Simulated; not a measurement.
# TiW2N3: what a guessed cell relaxes into, part 2 of 3

Where does this trial cell of TiW2N3 go when cell and atoms are let free?

DFT PBE, scalar-relativistic, plane waves, PAW. Earlier steps stand in the parts before.

## (3) A loose first relaxation

The input, input.yaml:

```yaml
crystal:
  lattice:
    - [3.35031909, 0.0, 0.0]
    - [-1.67515954, 2.90146144, 0.0]
    - [0.0, 0.0, 8.20657224]
  atoms:
    - { symbol: Ti, position: [0.0, 0.0, 0.5], spin: 1.0 }
    - { symbol: W, position: [0.66666667, 0.33333333, 0.83333333] }
    - { symbol: W, position: [0.33333333, 0.66666667, 0.16666667] }
    - { symbol: "N", position: [0.33333333, 0.66666667, 0.66666667] }
    - { symbol: "N", position: [0.66666667, 0.33333333, 0.33333333] }
    - { symbol: "N", position: [0.0, 0.0, 0.0] }
basis:
  ecutwfc: 420
kpoints:
  mp_grid: { grid: [6, 6, 2] }
hamiltonian:
  xc: pbe
scf:
  occupations: { method: gaussian, width: 0.1 }
  lower_state_search: "off"
output:
  forces: true
  stress: true
  eigenvalues: true
  populations: true
magnetization:
  spin_polarized: true
relax:
  adjacent_minimum: "off"
  f_tol: 0.04
  max_steps: 70
  cell: { stress_tol: 0.4 }
```

Started as:

```sh
> dft run input.yaml --threads 1 --pin off --max-ram 2560MiB --backend cpu --events-out ev --progress --plain --runs-dir out
```

The log of the run:

```text
Warning: RAYON_NUM_THREADS=1 ignored (pool sized by the plan → 1); use --threads N
Engine: dft, x86_64-unknown-linux-gnu
Pseudopotentials: kind: paw
Pseudopotential: Ti, paw, valence charge 12, recommended cutoff 420 eV (normal), Ti.paw
Pseudopotential: W, paw, valence charge 14, recommended cutoff 420 eV (normal), W.paw
Pseudopotential: N, paw, valence charge 5, recommended cutoff 420 eV (normal), N.paw
Functional definition: PBE
  parameter kappa = 0.804
  parameter beta = 0.06672455060314922
  exchange = pbe_x(kappa = kappa, mu = beta*pi^2/3)
  correlation = pbe_c(beta = beta)
Crystal: 6 atoms, lattice volume = 79.775 Å³
Basis set: ecut = 420 eV, 1587 PW (Γ), exchange–correlation on 48×48×120 points (8 copies of the dense FFT grid, shifted against one another)
Bands: 34, of which v1, the nominal top of the filled ones, is band 28 counted from 1 (27 counted from 0)
Symmetry: 12 space group operations
Space group: P-3m1 (ITA 164), of the structure as read, at distance tolerance 4.3e-5 Å
Magnetic group: BNS 164.85 (UNI 1315), of the structure as read, at distance tolerance 4.3e-5 Å
k-points: 14 of 72
Non-local potential: Ti, projectors of the file, l = 0: 3, l = 1: 2, l = 2: 3, l = 3: 1
Non-local potential: W, projectors of the file, l = 0: 3, l = 1: 2, l = 2: 2, l = 3: 1
Non-local potential: N, projectors of the file, l = 0: 2, l = 1: 2, l = 2: 1
PAW form: soft (Blöchl's): semilocal exchange-correlation on the pseudo side does not see the compensation charge
PAW one-centre angular grid: Ti, 590 points (default); XC on 64 Gauss nodes
PAW one-centre angular grid: W, 590 points (default); XC on 64 Gauss nodes
PAW one-centre angular grid: N, 110 points (default); XC on 64 Gauss nodes
Initial density: superposition of atomic densities (chi_scale 0.1, normalization cell, long waves 30 % of neutral atoms (reshape's long-wave potential 1.30 eV rms, cloud 2.31 Å wide))
Starting moments: Σ|m| = 1 μB on 1 of 6 sites
Initial wavefunctions: pseudopotential atomic-orbital guess
Functional: x = pbe(κ = 0.804, μ = 0.2195149727645171), c = pbe(β = 0.06672455060314922)
SCF iter   1: F=—  HF=-24449.077010 eV  |F-HF|=—  |Δ(HF+E_count)|=         —  Δρ=2.05e-1 (↑2.01e-1 ↓2.05e-1)  dr2=5.10e2  dr2_m=6.36e-2  M=0.999 μB ∫|m|=1.054 μB  β_m=0.30  ethr=3.10e-3  ⟨swp⟩=4.5  Hψ=3873  notcnv=0  defer=1
preconditioner: auto → Kerker (q_TF=auto, 2.564 Å⁻¹)  [metal: Δε(μ)=0.009 eV  Ē_g=7.996 eV  σ=0.100 eV  W_gap=0.05  n_scr=24 (ndim 8)  ℏωp=23.1 eV  f_vac=0.000  D(μ)=6.43/eV (n_scr^D=68)]
spin=Collinear: Kerker preconditioning applied to the charge; magnetization (m = ρ↑ − ρ↓) channel mixes plain (no charge-response kernel on spin).
SCF iter   2: F=—  HF=-24425.345288 eV  |F-HF|=—  |Δ(HF+E_count)|=    2.37e1  Δρ=9.92e-2 (↑9.92e-2 ↓5.60e-2)  dr2=2.12e1  dr2_m=5.06e-1  M=0.114 μB ∫|m|=0.164 μB  β_m=0.30  ethr=3.10e-3  ⟨swp⟩=5.9  Hψ=2975  notcnv=0  defer=40
SCF iter   3: F=—  HF=-24421.909507 eV  |F-HF|=—  |Δ(HF+E_count)|=    3.44e0  Δρ=4.89e-2 (↑4.89e-2 ↓2.84e-2)  dr2=9.44e0  dr2_m=1.51e-1  M=0.242 μB ∫|m|=0.340 μB  β_m=0.30  ethr=3.10e-3  ⟨swp⟩=4.8  Hψ=2568  notcnv=0  defer=31
SCF iter   4: F=—  HF=-24422.206591 eV  |F-HF|=—  |Δ(HF+E_count)|=   2.97e-1  Δρ=9.89e-2 (↑9.89e-2 ↓7.56e-2)  dr2=7.84e1  dr2_m=1.22e-1  M=0.872 μB ∫|m|=0.995 μB  β_m=1.00  ethr=3.10e-3  ⟨swp⟩=3.9  Hψ=2537  notcnv=0  defer=36
SCF iter   5: F=—  HF=-24424.642271 eV  |F-HF|=—  |Δ(HF+E_count)|=    2.44e0  Δρ=8.89e-2 (↑8.89e-2 ↓4.70e-2)  dr2=3.21e1  dr2_m=4.03e-1  M=-0.010 μB ∫|m|=0.122 μB  β_m=0.30  ethr=3.10e-3  ⟨swp⟩=5.2  Hψ=2416  notcnv=0  defer=17
SCF iter   6: F=—  HF=-24420.352178 eV  |F-HF|=—  |Δ(HF+E_count)|=    4.29e0  Δρ=3.82e-2 (↑3.82e-2 ↓1.54e-2)  dr2=4.06e0  dr2_m=1.24e-1  M=0.079 μB ∫|m|=0.288 μB  β_m=0.30  ethr=3.10e-3  ⟨swp⟩=4.0  Hψ=2607  notcnv=0  defer=35
SCF iter   7: F=—  HF=-24419.981218 eV  |F-HF|=—  |Δ(HF+E_count)|=   3.71e-1  Δρ=9.93e-3 (↑9.93e-3 ↓6.11e-3)  dr2=1.16e-1  dr2_m=2.56e-2  M=0.178 μB ∫|m|=0.407 μB  β_m=0.30  ethr=3.10e-3  ⟨swp⟩=5.7  Hψ=6112  notcnv=0
automatic band count: the SCF goes on with 40 bands, as 34 were too few: the levels above may hold too much charge
SCF iter   8: F=—  HF=-24419.970604 eV  |F-HF|=—  |Δ(HF+E_count)|=   1.06e-2  Δρ=8.68e-3 (↑8.68e-3 ↓4.63e-3)  dr2=2.33e-1  dr2_m=1.83e-2  M=0.135 μB ∫|m|=0.389 μB  β_m=0.30  ethr=2.10e-4  ⟨swp⟩=2.2  Hψ=1764  notcnv=0  defer=60
Mixer restart at iter 8: flushing history
spin-set hold released at iteration 8 (site moments contracting): the magnetisation degrees of freedom join the quasi-Newton model from the next iteration; the mixer history was flushed
SCF iter   9: F=—  HF=-24419.970737 eV  |F-HF|=—  |Δ(HF+E_count)|=   1.32e-4  Δρ=6.93e-3 (↑3.15e-3 ↓6.93e-3)  dr2=1.07e-1  dr2_m=5.71e-3  M=0.158 μB ∫|m|=0.413 μB  β_m=0.28  ethr=2.10e-4  ⟨swp⟩=1.9  Hψ=1185  notcnv=0  defer=61
SCF iter  10: F=—  HF=-24419.969999 eV  |F-HF|=—  |Δ(HF+E_count)|=   7.38e-4  Δρ=4.32e-3 (↑4.32e-3 ↓3.39e-3)  dr2=2.24e-2  dr2_m=7.80e-3  M=0.117 μB ∫|m|=0.385 μB  β_m=0.14  ethr=1.95e-4  ⟨swp⟩=2.0  Hψ=1246  notcnv=0  defer=61
SCF iter  11: F=—  HF=-24419.971765 eV  |F-HF|=—  |Δ(HF+E_count)|=   1.77e-3  Δρ=3.22e-3 (↑2.76e-3 ↓3.22e-3)  dr2=3.71e-3  dr2_m=4.94e-3  M=0.102 μB ∫|m|=0.376 μB  β_m=0.27  ethr=4.07e-5  ⟨swp⟩=1.0  Hψ=1034  notcnv=0  defer=61
SCF iter  12: F=—  HF=-24419.975593 eV  |F-HF|=—  |Δ(HF+E_count)|=   3.83e-3  Δρ=1.71e-3 (↑1.71e-3 ↓1.48e-3)  dr2=9.02e-4  dr2_m=1.64e-3  M=0.041 μB ∫|m|=0.331 μB  β_m=0.42  ethr=6.74e-6  ⟨swp⟩=2.1  Hψ=1562  notcnv=0  defer=61
SCF iter  13: F=—  HF=-24419.977382 eV  |F-HF|=—  |Δ(HF+E_count)|=   1.79e-3  Δρ=7.50e-4 (↑7.50e-4 ↓3.35e-4)  dr2=5.09e-4  dr2_m=1.94e-4  M=-0.034 μB ∫|m|=0.257 μB  β_m=0.70  ethr=1.64e-6  ⟨swp⟩=2.0  Hψ=1583  notcnv=0  defer=61
SCF iter  14: F=—  HF=-24419.977730 eV  |F-HF|=—  |Δ(HF+E_count)|=   3.49e-4  Δρ=5.70e-4 (↑5.70e-4 ↓2.13e-4)  dr2=4.61e-4  dr2_m=8.81e-5  M=-0.052 μB ∫|m|=0.211 μB  β_m=0.85  ethr=9.26e-7  ⟨swp⟩=2.0  Hψ=1342  notcnv=0  defer=61
SCF iter  15: F=—  HF=-24419.977942 eV  |F-HF|=—  |Δ(HF+E_count)|=   2.12e-4  Δρ=3.14e-4 (↑2.47e-4 ↓3.14e-4)  dr2=5.16e-5  dr2_m=4.94e-5  M=-0.054 μB ∫|m|=0.159 μB  β_m=0.93  ethr=8.38e-7  ⟨swp⟩=2.2  Hψ=1490  notcnv=0  defer=62
SCF iter  16: F=—  HF=-24419.978080 eV  |F-HF|=—  |Δ(HF+E_count)|=   1.38e-4  Δρ=2.20e-4 (↑2.20e-4 ↓1.93e-4)  dr2=3.02e-5  dr2_m=2.90e-5  M=-0.046 μB ∫|m|=0.115 μB  β_m=0.96  ethr=9.39e-8  ⟨swp⟩=2.1  Hψ=1825  notcnv=0  defer=71
SCF iter  17: F=—  HF=-24419.978208 eV  |F-HF|=—  |Δ(HF+E_count)|=   1.28e-4  Δρ=1.79e-4 (↑1.79e-4 ↓9.19e-5)  dr2=8.23e-5  dr2_m=7.36e-6  M=-0.024 μB ∫|m|=0.052 μB  β_m=0.98  ethr=5.50e-8  ⟨swp⟩=2.1  Hψ=1838  notcnv=0  defer=70
SCF iter  18: F=—  HF=-24419.978229 eV  |F-HF|=—  |Δ(HF+E_count)|=   2.11e-5  Δρ=8.43e-5 (↑7.21e-5 ↓8.43e-5)  dr2=1.21e-5  dr2_m=2.00e-6  M=-0.012 μB ∫|m|=0.030 μB  β_m=0.99  ethr=5.50e-8  ⟨swp⟩=2.0  Hψ=1607  notcnv=0  defer=70
SCF iter  19: F=—  HF=-24419.978243 eV  |F-HF|=—  |Δ(HF+E_count)|=   1.39e-5  Δρ=1.25e-4 (↑1.21e-4 ↓1.25e-4)  dr2=1.56e-4  dr2_m=2.79e-7  M=-0.004 μB ∫|m|=0.009 μB  β_m=0.73  ethr=2.20e-8  ⟨swp⟩=2.1  Hψ=1797  notcnv=0  defer=70  recentre
SCF iter  20: F=—  HF=-24419.978238 eV  |F-HF|=—  |Δ(HF+E_count)|=   5.19e-6  Δρ=4.85e-5 (↑3.23e-5 ↓4.85e-5)  dr2=2.27e-5  dr2_m=2.08e-7  M=-0.004 μB ∫|m|=0.010 μB  β_m=0.70  ethr=2.20e-8  ⟨swp⟩=2.0  Hψ=1395  notcnv=0  defer=68
SCF iter  21: F=—  HF=-24419.978238 eV  |F-HF|=—  |Δ(HF+E_count)|=   3.22e-7  Δρ=2.74e-5 (↑1.73e-5 ↓2.74e-5)  dr2=7.55e-6  dr2_m=6.31e-8  M=-0.002 μB ∫|m|=0.006 μB  β_m=0.63  ethr=2.20e-8  ⟨swp⟩=1.1  Hψ=1038  notcnv=0  defer=68
SCF iter  22: F=—  HF=-24419.978238 eV  |F-HF|=—  |Δ(HF+E_count)|=   1.54e-7  Δρ=8.36e-6 (↑7.97e-6 ↓8.36e-6)  dr2=7.69e-7  dr2_m=3.09e-9  M=-0.000 μB ∫|m|=0.001 μB  β_m=0.57  ethr=1.37e-8  ⟨swp⟩=1.3  Hψ=1077  notcnv=0  defer=68
iter 23 did not close the SCF: its close was put off for a magnetic moment that had not settled (scf_convergence_deferred on its scf_iter line)
SCF iter  23: F=-24419.978238 eV  HF=-24419.978238 eV  |F-HF|=2.91e-8  |Δ(HF+E_count)|=   8.48e-9  Δρ=2.51e-6 (↑2.51e-6 ↓1.86e-6)  dr2=3.42e-8  dr2_m=1.14e-9  M=-0.000 μB ∫|m|=0.000 μB  β_m=0.79  ethr=1.82e-10  ⟨swp⟩=7.5  Hψ=3917  notcnv=0
iter 24 did not close the SCF: its close was put off for a magnetic moment that had not settled (scf_convergence_deferred on its scf_iter line)
SCF iter  24: F=-24419.978238 eV  HF=-24419.978238 eV  |F-HF|=4.39e-9  |Δ(HF+E_count)|=   1.91e-9  Δρ=9.69e-7 (↑9.69e-7 ↓8.31e-7)  dr2=4.90e-9  dr2_m=2.64e-10  M=-0.000 μB ∫|m|=0.000 μB  β_m=0.86  ethr=6.21e-11  ⟨swp⟩=2.0  Hψ=2525  notcnv=0
SCF iter  25: F=-24419.978238 eV  HF=-24419.978238 eV  |F-HF|=2.22e-10  |Δ(HF+E_count)|=  5.02e-10  Δρ=1.91e-7 (↑1.89e-7 ↓1.91e-7)  dr2=2.42e-10  dr2_m=4.94e-12  M=-0.000 μB ∫|m|=0.000 μB  ethr=8.91e-12  ⟨swp⟩=1.4  Hψ=2625  notcnv=0
WARN: the starting moments were not kept: the SCF closed with an absolute magnetisation of 1.8e-5 μB, where they sum to 1 μB in size (1 site). That is at most 0.1 of that sum. Measured as dr2_m measures the in/out step, that magnetisation stands 3.2e-11 eV from none, at or under the dr2_threshold of 1.0e-7 eV: it is no larger than a step whose dr2_m would equal this threshold. The system may hold no moment; this SCF shows only that its start led to no more than that. To try another start: raise the starting moments (crystal.atoms[].spin, magnetization.per_species, magnetization.initial_magnetization, or on a non-collinear deck that types none of these the spinor_matrix: blocks that start its atoms; where the total moment is fixed, keep their sum and leave initial_magnetization as it is; typed ones take the place of any that the run laid by itself, positive ones on a crystal's lanthanoids without a Hubbard term where scf.initial_density.shell_occupations: [] is typed) or, if the notice of its spin-set hold's release reads "site moments contracting" or "site moments show no strong build", lengthen the hold (scf.mixing.spin_hold: { on: { confirm: 4 } }). Each may lead to a state that holds a moment. A second SCF, from the converged charge density, with the starting moments and any scf.initial_density.shell_occupations laid on it anew, would have followed, and was not run: the deck does not ask for one (magnetization.retry_lost_moments is false, the default). To let it run, set magnetization.retry_lost_moments: true and run the deck again, where that key's refused combinations let it; where memory then withholds it, that run's warning says so.
SCF 1 converged in 25 iterations: F = -24419.978238 eV  dr2 = 2.42e-10
relax step   1: F+E_penalty+E_count = -24419.97823818 eV  Δ(F+E_penalty+E_count) = +0.000e0 eV  max|allowed force component| = 8.093e-1 eV/Å  Δτ_max = 0.0000 Å  P = -49.188 GPa  Ω = 79.775 Å³  (25 SCF iters, dr2 threshold 1.00e-7 eV, accepted)
[... from here on, the SCF cycles and remarks between the steps are left out ...]
relax step   2: F+E_penalty+E_count = -24422.96701137 eV  Δ(F+E_penalty+E_count) = -2.989e0 eV  max|allowed force component| = 8.669e-1 eV/Å  Δτ_max = 0.0255 Å  P = -31.271 GPa  Ω = 68.648 Å³  energy of the carried Pulay correction = +2.552e-2 eV  (13 SCF iters, dr2 threshold 6.00e-7 eV, accepted)
relax step   3: F+E_penalty+E_count = -24423.97667804 eV  Δ(F+E_penalty+E_count) = -1.010e0 eV  max|allowed force component| = 8.126e-1 eV/Å  Δτ_max = 0.0762 Å  P = +6.632 GPa  Ω = 59.359 Å³  energy of the carried Pulay correction = +4.997e-2 eV  (12 SCF iters, dr2 threshold 6.00e-7 eV, accepted)
relax step   4: F+E_penalty+E_count = -24424.10287455 eV  Δ(F+E_penalty+E_count) = -1.262e-1 eV  max|allowed force component| = 3.436e-1 eV/Å  Δτ_max = 0.0562 Å  P = +0.330 GPa  Ω = 60.274 Å³  energy of the carried Pulay correction = +4.741e-2 eV  (9 SCF iters, dr2 threshold 6.00e-7 eV, accepted)
relax step   5: F+E_penalty+E_count = -24424.08371463 eV  Δ(F+E_penalty+E_count) = +1.916e-2 eV  max|allowed force component| = 4.614e-1 eV/Å  Δτ_max = 0.0796 Å  P = +0.620 GPa  Ω = 60.140 Å³  energy of the carried Pulay correction = +4.779e-2 eV  (9 SCF iters, dr2 threshold 6.00e-7 eV, rejected (line search))
relax step   6: F+E_penalty+E_count = -24424.14753871 eV  Δ(F+E_penalty+E_count) = -4.466e-2 eV  max|allowed force component| = 1.189e-1 eV/Å  Δτ_max = 0.0283 Å  P = -1.010 GPa  Ω = 60.403 Å³  energy of the carried Pulay correction = +4.706e-2 eV  (11 SCF iters, accepted)
relax step   7: F+E_penalty+E_count = -24424.15017421 eV  Δ(F+E_penalty+E_count) = -2.636e-3 eV  max|allowed force component| = 5.693e-2 eV/Å  Δτ_max = 0.0129 Å  P = +0.306 GPa  Ω = 60.160 Å³  energy of the carried Pulay correction = +4.773e-2 eV  (8 SCF iters, dr2 threshold 6.00e-7 eV, accepted)
relax step   8: F+E_penalty+E_count = -24424.15039086 eV  Δ(F+E_penalty+E_count) = -2.166e-4 eV  max|allowed force component| = 9.377e-4 eV/Å  Δτ_max = 0.0035 Å  P = -0.014 GPa  Ω = 60.217 Å³  energy of the carried Pulay correction = +4.757e-2 eV  (7 SCF iters, dr2 threshold 2.03e-7 eV, accepted)
relax step   9: F+E_penalty+E_count = -24424.13358935 eV  Δ(F+E_penalty+E_count) = +1.680e-2 eV  max|allowed force component| = 1.851e-3 eV/Å  Δτ_max = 0.0000 Å  P = -0.408 GPa  Ω = 60.217 Å³  stress off target by 4.19e-1 GPa  SCF on the basis re-selected at this cell (its energy is not comparable with the rows above)  (6 SCF iters)
relax step  10: F+E_penalty+E_count = -24424.13391777 eV  Δ(F+E_penalty+E_count) = -3.284e-4 eV  max|allowed force component| = 2.703e-3 eV/Å  Δτ_max = 0.0005 Å  P = -0.002 GPa  Ω = 60.142 Å³  energy of the carried Pulay correction = +2.331e-4 eV  (7 SCF iters, dr2 threshold 4.39e-7 eV, accepted)
relax step  11: F+E_penalty+E_count = -24424.13374189 eV  Δ(F+E_penalty+E_count) = +1.759e-4 eV  max|allowed force component| = 2.738e-3 eV/Å  Δτ_max = 0.0000 Å  P = -0.005 GPa  Ω = 60.142 Å³  stress off target by 1.11e-2 GPa  SCF on the basis re-selected at this cell (its energy is not comparable with the rows above)  (4 SCF iters)
basis re-selected at this cell: Δ(F+E_penalty+E_count) = +1.759e-4 eV, ΔP = -0.004 GPa vs the last step (what re-selecting the basis moved, of the pressure what is left beyond the Pulay correction that the steps carried, after the strain that the cell walked since its last selection, with what the two solves' SCF thresholds leave and, on support functions, any second-order correction that the steps lacked; it is no measure of the basis error at this ecutwfc). This SCF's stress stands 1.11e-2 GPa from its target on what of the cell is left free (relax.cell.stress_tol is 4.00e-1 GPa) and its largest allowed force component is 2.74e-3 eV/Å (relax.f_tol is 4.00e-2 eV/Å): within both
SCF converged after 4 iterations
Magnetization: -0.0000 μB (27.5000 up, 27.5000 down)
Absolute magnetization: 0.0000 μB (∫|ρ↑−ρ↓|, with the PAW one-centre terms)
Spin contamination: 0.0000 ħ² per cell (⟨S²⟩ above its minimum at these occupations)
Per-site moments (μB) at R_I (Å): [(2.210228101095808e-6, 0.8639295858018444), (-9.14615830955904e-7, 0.8837993427193468), (-9.146158308623131e-7, 0.8837993427193471), (-2.1209491953175658e-7, 0.8639295858018444), (-2.1209491955025925e-7, 0.8639295858018444), (-3.04901097641032e-7, 0.9264207206077806)]
Free energy (F): -24424.133742 eV
Harris-Foulkes:  -24424.133742 eV  (|F-HF|=6.55e-11)
Internal energy: -24424.125884 eV  (E = F + TS)
E sigma→0 (E₀):  -24424.129813 eV
Entropy (-TS):   -0.007858 eV (-1.310 meV/atom)
Fermi energy:    20.938987 eV
--- Per-component energies (eV) ---
  E_band       = -181.864708
  E_kinetic    = 1575.756568
  E_local      = -2195.221670  (includes V_loc(G=0)·N_el)
  E_nonlocal   = 143.957489
  E_hartree    = 802.561013
  E_xc         = -814.995042
  E_vxc        = -833.606219  (∫ρ·V_xc dr)
  E_paw        = -18554.126386  (= ΣΔE_a)
  E_vpaw       = -477.873011  (= ΣTr[D̂ρ^β])
  E_aug_tail   = 0.000269  (compensation charges beyond the density's cutoff)
  E_ewald      = -5382.058123
  E_smearing   = -0.007858  (= −TS)
  E_closure    = 0.000000  (closes the sum)
  Σ components = -24424.133742   (vs F -24424.133742, Δ=0.00e0)
--- Forces (eV/Å), atoms counted from 1 ---
  atom   1  Ti    -0.00000000    -0.00000000     0.00000000
  atom   2  W     -0.00000000    -0.00000000    -0.00183722
  atom   3  W      0.00000000     0.00000000     0.00183722
  atom   4  N      0.00000000     0.00000000     0.00273763
  atom   5  N      0.00000000    -0.00000000    -0.00273763
  atom   6  N      0.00000000     0.00000000     0.00000000
  max |Σ_I F_I| component: 1.62e-17 eV/Å
--- Stress (GPa, compression-positive) ---
       -0.011117       0.000000      -0.000000
        0.000000      -0.011117      -0.000000
       -0.000000      -0.000000       0.006271
  P = ⅓ Tr σ = -0.0053 GPa (-0.053 kbar)
--- Band table (eV; the first three rows and the last of 28) ---
  k-point 0 ↑: bands = ["-54.4625", "-54.4569", "-37.2946", "-18.9520", "-18.8127", "-18.4129", "-18.4129", "-18.4054", "-18.4054", "-13.7433", "-13.3254", "-13.3254", "2.4298", "4.0442", "4.4481", "12.0683", "12.1349", "14.5525", "14.5525", "14.8636", "14.8636", "17.2222", "17.9802", "17.9802", "18.0468", "19.0004", "19.0004", "20.4220", "20.4851", "20.4851", "20.5805", "20.5805", "21.4631", "21.5014", "21.5014", "23.6339", "25.1599", "25.1599", "25.3938", "25.3938"]
[... 3 lines left out ...]
--- Relaxed structure (9 steps of the walk, 8 accepted, 2 SCFs on fresh bases) ---
  F+E_penalty+E_count = -24424.13374189 eV   max|allowed force component| = 2.738e-3 eV/Å   (the final SCF, on the basis selected at the relaxed cell)
  cell:  # Å, volume = 60.1420 Å³
    - [2.9671613310714484, -2.5566093073833696e-9, -4.934603332162758e-17]
    - [-1.4835806633216355, 2.5696370911130284, 3.289735553684151e-17]
    - [-1.208726024166034e-16, 2.3261943258105508e-17, 7.887963492147652]
  atoms:
    - { symbol: Ti, position: [-3.0814879110195774e-33, -3.158525108795067e-32, 0.5000000000000001] }
    - { symbol: W, position: [0.6666666666666665, 0.3333333333333333, 0.8158810893300962] }
    - { symbol: W, position: [0.33333333333333326, 0.6666666666666666, 0.18411891066990388] }
    - { symbol: N, position: [0.33333333333333326, 0.6666666666666666, 0.6527485370999496] }
    - { symbol: N, position: [0.6666666666666665, 0.3333333333333333, 0.34725146290005054] }
    - { symbol: N, position: [-5.569080293232333e-32, -2.0864333999026167e-32, -2.466125924587334e-19] }
--- Löwdin populations: 6 sites ---
  site symbol       q [e]    m [muB]
     0     Ti     11.1866     0.0000
     1      W     13.1744    -0.0000
     2      W     13.1744    -0.0000
     3      N      5.7097    -0.0000
     4      N      5.7097    -0.0000
     5      N      5.8103    -0.0000
  spilling = 0.004271 (of n_electrons = 55.000000)
```

Wall time 2.4 min (1 thread of Intel Xeon at 2.50GHz (Skylake/Cascade Lake), shared host); peak memory 0.45 GiB.

The steps of the relaxation:

```csv
step,energy from step 1 (eV/cell),largest force component (eV/Å),pressure (GPa),volume (Å³)
1,0.0000,0.8093,-49.19,79.77
2,-2.9888,0.8669,-31.27,68.65
3,-3.9984,0.8126,6.63,59.36
4,-4.1246,0.3436,0.33,60.27
5,-4.1055,0.4614,0.62,60.14
6,-4.1693,0.1189,-1.01,60.40
7,-4.1719,0.0569,0.31,60.16
8,-4.1722,0.0009,-0.01,60.22
9,-4.1554,0.0019,-0.41,60.22
10,-4.1557,0.0027,0.00,60.14
11,-4.1555,0.0027,-0.01,60.14
```

Step 1 is the start. Steps 9, 11 each repeat the geometry before them on a plane-wave basis chosen anew, so the energy can jump there without any move. Step 5 was tried and not accepted.

|  | before | after | change |
| --- | --- | --- | --- |
| a (Å) | 3.350 | 2.967 | -11.4 % |
| b (Å) | 3.350 | 2.967 | -11.4 % |
| c (Å) | 8.207 | 7.888 | -3.9 % |
| volume (Å³/atom) | 13.30 | 10.02 | -24.6 % |
| shortest distance (Å) | 2.369 | 2.094 | -11.6 % |
| space group (0.01 Å) | P-3m1 | P-3m1 | same |

The run keeps the 12 symmetry operations of the start, so it could not have lowered the symmetry.

Site by site:

```tsv
atom	Löwdin electrons
Ti1	11.19
W2	13.17
W3	13.17
N4	5.71
N5	5.71
N6	5.81
```

The Löwdin counts miss 0.23 of the 55 electrons, which the atomic orbitals do not span, so they are no charges.

[end of part 2 of 3]
